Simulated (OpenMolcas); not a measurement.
**Ir⁵⁺ with 4 ligands (chloride): CASSCF and CASPT2 levels and susceptibility**

Which state of Ir⁵⁺ lies lowest among these ligands, how large is the field, and what χT follows?

Method: state-averaged CASSCF and CASPT2, spin-orbit coupling by RASSI with atomic mean-field integrals. Code: OpenMolcas 26.06.

### 1 Starting point

* Species: Ir⁵⁺ (iridium, Z = 77, 72 electrons)
* Basis: ANO-RCC-VDZP [7s6p4d2f], 131 functions with the ligands
* Scalar Hamiltonian: DKH2, point nucleus
* Inactive shells: 1s 2s 2p 3s 3p 3d 4s 4p 4d 4f 5s 5p of the metal, and all ligand shells
* Active space: 4 electrons in 5 orbitals (5d)
* Some configurations of this space: 5d⁴
* Orbitals: optimised for each spin and parity, averaged over all roots

Outer shells as boxes (Hund's rule):

5d4
```
5d [↑ ][↑ ][↑ ][↑ ][  ]
```

Ir⁵⁺ is taken with 4 ligands (chloride) in tetrahedron coordination (Td) at 2.2 Å. Ligand basis ANO-RCC-VDZP. The distances are assumed, not relaxed.

```xyz
5

Ir    0.0000    0.0000    0.0000
Cl    1.2702    1.2702    1.2702
Cl    1.2702   -1.2702   -1.2702
Cl   -1.2702    1.2702   -1.2702
Cl   -1.2702   -1.2702    1.2702
```

The work runs as a chain of OpenMolcas steps in one folder; each step below is one input file. Labels, J, g values, rates, χT and fits are worked out afterwards by a script from the matrices that RASSI stores.

### 2 Basis and integrals

Input file a.inp:

```
&GATEWAY
Coord
5

Ir 0.0 0.0 0.0
Cl 1.270171 1.270171 1.270171
Cl 1.270171 -1.270171 -1.270171
Cl -1.270171 1.270171 -1.270171
Cl -1.270171 -1.270171 1.270171
Basis=Ir.ANO-RCC-VDZP,Cl.ANO-RCC-VDZP
Group=NoSym
NoMove
AngMom=0.0 0.0 0.0
AMFI
RICD
&SEWARD
```

On the command line:

```
OMP_NUM_THREADS=1 MOLCAS_MEM=2457 MOLCAS_PROJECT=a pymolcas a.inp > a.log
```

Log:

```text
Basis set label: IR.ANO-RCC...7S6P4D2F.

      Electronic valence basis set:
      ------------------
      Associated Effective Charge  77.000000 au
      Associated Actual Charge     77.000000 au
      Nuclear Model: Point charge

      Shell  nPrim  nBasis  Cartesian Spherical Contaminant
         s      24       7        X
         p      21       6        X
         d      15       4                 X
         f      11       2                 X
                  Relativistic Douglas-Kroll-Hess integrals:
                    - DKH order of Hamiltonian: 2
                    - DKH order of Properties : 0
                  Atomic mean-field integrals
```

### 3 CASSCF: quintets, 5 roots

Input file a.inp:

```
&RASSCF
FileOrb=start.orb
Symmetry=1
Spin=5
nActEl=4 0 0
Inactive=70
Ras2=5
CIRoot=5 5 1
SDav=5
CIMx=300
Iter=150 100
PrWF=0.3
OrbListing=Nothing
MaxOrb=0
LevShft=1.0
>>> COPY $Project.JobIph JOB001
```

On the command line:

```
OMP_NUM_THREADS=1 MOLCAS_MEM=2457 MOLCAS_PROJECT=a pymolcas a.inp > a.log
```

start.orb holds start orbitals that the driver prepared beforehand, or those of the step before.

Log, cut to the lines that bear on the results:

```text
[...]
      Number of active orbitals                  5
[...]
      Spin quantum number                      2.0
[...]
      Active orbitals                            5
[...]
      Number of CSFs                             5
      Number of root(s) required                 5
[...]
      Convergence after 21 iterations
[...]
      Natural orbitals and occupation numbers for root  1
      sym 1:   1.000000  -0.000000   1.000000   1.000000   1.000000
      Natural orbitals and occupation numbers for root  2
      sym 1:   1.000000   0.000000   1.000000   1.000000   1.000000
      Natural orbitals and occupation numbers for root  3
      sym 1:  -0.000000   1.000000   1.000000   1.000000   1.000000
::    RASSCF root number  1 Total energy: -19653.99772173
::    RASSCF root number  2 Total energy: -19653.99772172
::    RASSCF root number  3 Total energy: -19653.99772172
::    RASSCF root number  4 Total energy: -19653.93017248
::    RASSCF root number  5 Total energy: -19653.93017248
```

### 4 Reference wave functions, triplets, 45 roots

Input file a.inp:

```
&RASSCF
FileOrb=start.orb
Symmetry=1
Spin=3
nActEl=4 0 0
Inactive=70
Ras2=5
CIRoot=45 45 1
SDav=45
CIMx=300
Iter=150 100
PrWF=0.3
OrbListing=Nothing
MaxOrb=0
LevShft=1.0
>>> COPY $Project.JobIph JOB002
```

Log, cut to the lines that bear on the results:

```text
[...]
      Number of active orbitals                  5
[...]
      Spin quantum number                      1.0
[...]
      Active orbitals                            5
[...]
      Number of CSFs                            45
      Number of root(s) required                45
[...]
      Convergence after 18 iterations
[...]
      Natural orbitals and occupation numbers for root  1
      sym 1:   0.380195   0.628899   1.350095   0.028337   1.612474
      Natural orbitals and occupation numbers for root  2
      sym 1:   0.271599   0.030575   1.236849   0.736262   1.724716
      Natural orbitals and occupation numbers for root  3
      sym 1:   0.031052   0.153882   0.854334   1.854485   1.106247
::    RASSCF root number  1 Total energy: -19654.01026046
::    RASSCF root number  2 Total energy: -19654.01026046
::    RASSCF root number  3 Total energy: -19654.01026046
[...]
::    RASSCF root number 27 Total energy: -19653.88834859
::    RASSCF root number 28 Total energy: -19653.88579835
::    RASSCF root number 29 Total energy: -19653.88579835
::    RASSCF root number 30 Total energy: -19653.88561807
```

### 5 Reference wave functions, singlets, 50 roots

Input file a.inp:

```
&RASSCF
FileOrb=start.orb
Symmetry=1
Spin=1
nActEl=4 0 0
Inactive=70
Ras2=5
CIRoot=50 50 1
SDav=50
CIMx=300
Iter=150 100
PrWF=0.3
OrbListing=Nothing
MaxOrb=0
LevShft=1.0
>>> COPY $Project.JobIph JOB003
```

Log, cut to the lines that bear on the results:

```text
[...]
      Number of active orbitals                  5
[...]
      Spin quantum number                      0.0
[...]
      Active orbitals                            5
[...]
      Number of CSFs                            50
      Number of root(s) required                50
[...]
      Convergence after 14 iterations
[...]
      Natural orbitals and occupation numbers for root  1
      sym 1:   0.021147   0.021147   1.968280   0.021147   1.968280
      Natural orbitals and occupation numbers for root  2
      sym 1:   0.010813   0.860898   1.847690   0.147284   1.133315
      Natural orbitals and occupation numbers for root  3
      sym 1:   0.678072   0.012446   1.315580   0.327625   1.666277
::    RASSCF root number  1 Total energy: -19654.05151663
::    RASSCF root number  2 Total energy: -19653.99393707
::    RASSCF root number  3 Total energy: -19653.99393707
[...]
::    RASSCF root number 27 Total energy: -19653.88613776
::    RASSCF root number 28 Total energy: -19653.86202909
::    RASSCF root number 29 Total energy: -19653.86202909
::    RASSCF root number 30 Total energy: -19653.86202909
```

### 6 State interaction with spin-orbit coupling

Input file a.inp:

```
&RASSI
NrOfJobIphs=3 5 45 50
1 2 3 4 5
1 2 3 4 5 6 7 8 9 10 11 12 13 14 15 16 17 18 19 20 21 22 23 24 25 26 27
28 29 30 31 32 33 34 35 36 37 38 39 40 41 42 43 44 45
1 2 3 4 5 6 7 8 9 10 11 12 13 14 15 16 17 18 19 20 21 22 23 24 25 26 27
28 29 30 31 32 33 34 35 36 37 38 39 40 41 42 43 44 45 46 47 48 49 50
IphNames
JOB001
JOB002
JOB003
EJob
SpinOrbit
DIPRint=1.0
SOCoupling=1000.0
Subsets=2
Property=9
'ANGMOM' 1 'ANGMOM' 2 'ANGMOM' 3 'MLTPL  1' 1 'MLTPL  1' 2 'MLTPL  1' 3
'AMFI' 1 'AMFI' 2 'AMFI' 3
SOProperty=3
'ANGMOM' 1 'ANGMOM' 2 'ANGMOM' 3
```

Log, cut to the lines that bear on the results:

```text
SPIN-FREE ENERGIES:
  (Shifted by EMIN (a.u.) =     -19654.0515166258)
 SF State       Relative EMIN(au)   Rel lowest level(eV)    D:o, cm**(-1)
    51             0.0000000000        0.0000000000              0.0000
     6             0.0412561661        1.1226374720           9054.6819
     7             0.0412561661        1.1226374720           9054.6819
     8             0.0412561661        1.1226374720           9054.6819
     9             0.0463545461        1.2613714595          10173.6469
    10             0.0463545461        1.2613714595          10173.6469
    11             0.0463545461        1.2613714595          10173.6469
     2             0.0537949008        1.4638338231          11806.6160
     3             0.0537949008        1.4638338231          11806.6160
     1             0.0537949008        1.4638338231          11806.6160
[...]
Eigenvalues of complex Hamiltonian:
   -----------------------------------
  (Shifted by EMIN (a.u.) =     -19654.0515166258)
 SO State       Relative EMIN(au)   Rel lowest level(eV)    D:o, cm**(-1)
     1            -0.0199366788        0.0000000000              0.0000
     2             0.0218582814        1.1372988030           9172.9335
     3             0.0218582814        1.1372988027           9172.9335
     4             0.0218582813        1.1372988023           9172.9335
     5             0.0246773227        1.2140088266           9791.6415
     6             0.0296050459        1.3480990047          10873.1518
     7             0.0296050459        1.3480990056          10873.1518
     8             0.0296050459        1.3480990052          10873.1518
     9             0.0324796844        1.4263219025          11504.0620
    10             0.0324796843        1.4263219015          11504.0620
    11             0.0341762099        1.4724867133          11876.4063
[...]
```

Time for these steps: 90 s (1 thread of Arm Neoverse V2, shared host).

Spin-free states, with their symmetry labels:

```csv
state,degeneracy,E (cm-1)
1A1,1,0
triplet,3,9055
triplet,3,10174
5T2,3,11807
singlet,3,12637
singlet,3,18220
3E,2,21387
triplet,3,21514
triplet,3,21958
triplet,3,24846
1E,2,25035
singlet,1,25633
triplet,3,26202
singlet,3,26347
5E,2,26632
singlet,1,27130
triplet,1,28745
singlet,3,29652
triplet,3,30908
1E,2,32266
singlet,3,32698
singlet,3,35486
triplet,3,35811
1E,2,36296
```

With spin-orbit coupling:

```csv
E (cm-1),Degeneracy,2S+1
0.0,1,1
9173,3,3
9792,1,5
10873,3,3
11504,2,3
11876,3,3
11955,1,3
12023,3,3
12384,2,3
14917,3,1
16774,3,5
16982,3,5
17398,3,5
18076,1,5
18150,3,5
18280,2,5
19785,3,1
24438,1,3
24604,2,3
24993,3,3
25144,3,3
25563,3,3
25590,3,3
25732,2,3
```

The table of states holds 24 of 43 computed; the rest, higher up, is left out.

Powder χT (cm³ K/mol): 0.00 at 2 K, 0.00 at 5 K, 0.00 at 10 K, 0.00 at 20 K, 0.00 at 50 K, 0.01 at 100 K, 0.01 at 150 K, 0.02 at 200 K, 0.02 at 250 K, 0.03 at 300 K.

A ligand-field fit to the states below 45000 cm-1 gives 10Dq = -14224 cm-1, B = 393 cm-1 and C = 1745 cm-1 (C/B = 4.44), with a deviation of 1151 cm-1.

The orbitals of the open shell are 50 to 61 % metal; the Mulliken charge of the metal is +0.62 e.

(Part 1 of 2 ends here.)
